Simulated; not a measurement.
This session for a search for lower mean-field states of CaNa with the Python package of the program (0.2.0) holds a mistake.

`cana.xyz`
```text
2

Na    0.00000    0.00000    0.00000
Ca    0.00000    0.00000    3.16500
```

Typed at the interpreter:
```pycon
>>> import dft as az
>>> import numpy as np
>>> BASIS_SET = "def2-TZVP"
>>> XC = "PBE0"
>>> OCCUPATIONS = "fermi_dirac"
>>> SMEARING_WIDTH = 0.1
>>> geometry = az.Crystal.molecule_from_extxyz("cana.xyz")
>>> symbols = [site.symbol for site in geometry.cartesian_sites]
>>> start = np.array([site.position_ang for site in geometry.cartesian_sites])
>>> for factor in [1.0, 1.5]:
...     xyz = (start - start.mean(axis=0)) * factor
...     scaled = az.Crystal.molecule()
...     for symbol, place in zip(symbols, xyz):
...         scaled = scaled.atom(symbol, place.tolist())
...     base = (
...         scaled.calculation()
...         .basis(gaussian=BASIS_SET)
...         .functional(XC)
...         .occupations(OCCUPATIONS, width=SMEARING_WIDTH)
...         .spin("collinear", total=1)
...     )
...     for search in ("off", "standard"):
...         try:
...             summary = base.scf(lower_state_search=search).run(threads=1).report
...         except az.DftError as error:
...             print(f"x{factor} search {search}: {type(error).__name__}")
...             continue
...         state = summary["mean_field"]["state"]
...         print(f"all distances x{factor}, search {search:8s} E = {summary['free_energy_ev']:.5f} eV  <S^2> = {abs(state['spin_squared']):.3f}  other states met: {len(summary['mean_field']['others'])}")
...
x1.0 search off: RefusalError
x1.0 search standard: RefusalError
x1.5 search off: RefusalError
x1.5 search standard: RefusalError
```

What is wrong, and how is it mended?

The fault: in this program a Gaussian-basis run takes no smearing. The correction:

```diff
--- before
+++ after
@@
 XC = "PBE0"
-OCCUPATIONS = "fermi_dirac"
-SMEARING_WIDTH = 0.1
 
@@
         .functional(XC)
-        .occupations(OCCUPATIONS, width=SMEARING_WIDTH)
         .spin("collinear", total=1)
```

Interactive session:
```pycon
[earlier lines as before]
>>> geometry = az.Crystal.molecule_from_extxyz("cana.xyz")
>>> symbols = [site.symbol for site in geometry.cartesian_sites]
>>> start = np.array([site.position_ang for site in geometry.cartesian_sites])
>>> for factor in [1.0, 1.5]:
...     xyz = (start - start.mean(axis=0)) * factor
...     scaled = az.Crystal.molecule()
...     for symbol, place in zip(symbols, xyz):
...         scaled = scaled.atom(symbol, place.tolist())
...     base = (
...         scaled.calculation()
...         .basis(gaussian=BASIS_SET)
...         .functional(XC)
...         .spin("collinear", total=1)
...     )
...     for search in ("off", "standard"):
...         try:
...             summary = base.scf(lower_state_search=search).run(threads=1).report
...         except az.DftError as error:
...             print(f"x{factor} search {search}: {type(error).__name__}")
...             continue
...         state = summary["mean_field"]["state"]
...         print(f"all distances x{factor}, search {search:8s} E = {summary['free_energy_ev']:.5f} eV  <S^2> = {abs(state['spin_squared']):.3f}  other states met: {len(summary['mean_field']['others'])}")
...
all distances x1.0, search off      E = -22845.51663 eV  <S^2> = 0.768  other states met: 0
all distances x1.0, search standard E = -22845.51663 eV  <S^2> = 0.768  other states met: 7
all distances x1.5, search off      E = -22845.50764 eV  <S^2> = 0.764  other states met: 0
all distances x1.5, search standard E = -22845.50764 eV  <S^2> = 0.763  other states met: 5
```

Caveats:
- Total energies depend on the basis set; only differences at equal settings carry meaning.
- The count of other states can hold repeated and symmetry-equivalent ends of the search; scaling all distances is a test, and for more than two atoms no physical path.
- The run takes the species as open-shell (spin multiplicity 2), which needn't be its ground state.
- The spin state was assumed, and another may lie lower.
- The whole script took 18 s on 1 thread of Arm Neoverse V1, on a shared host, peak memory 0.23 GiB.
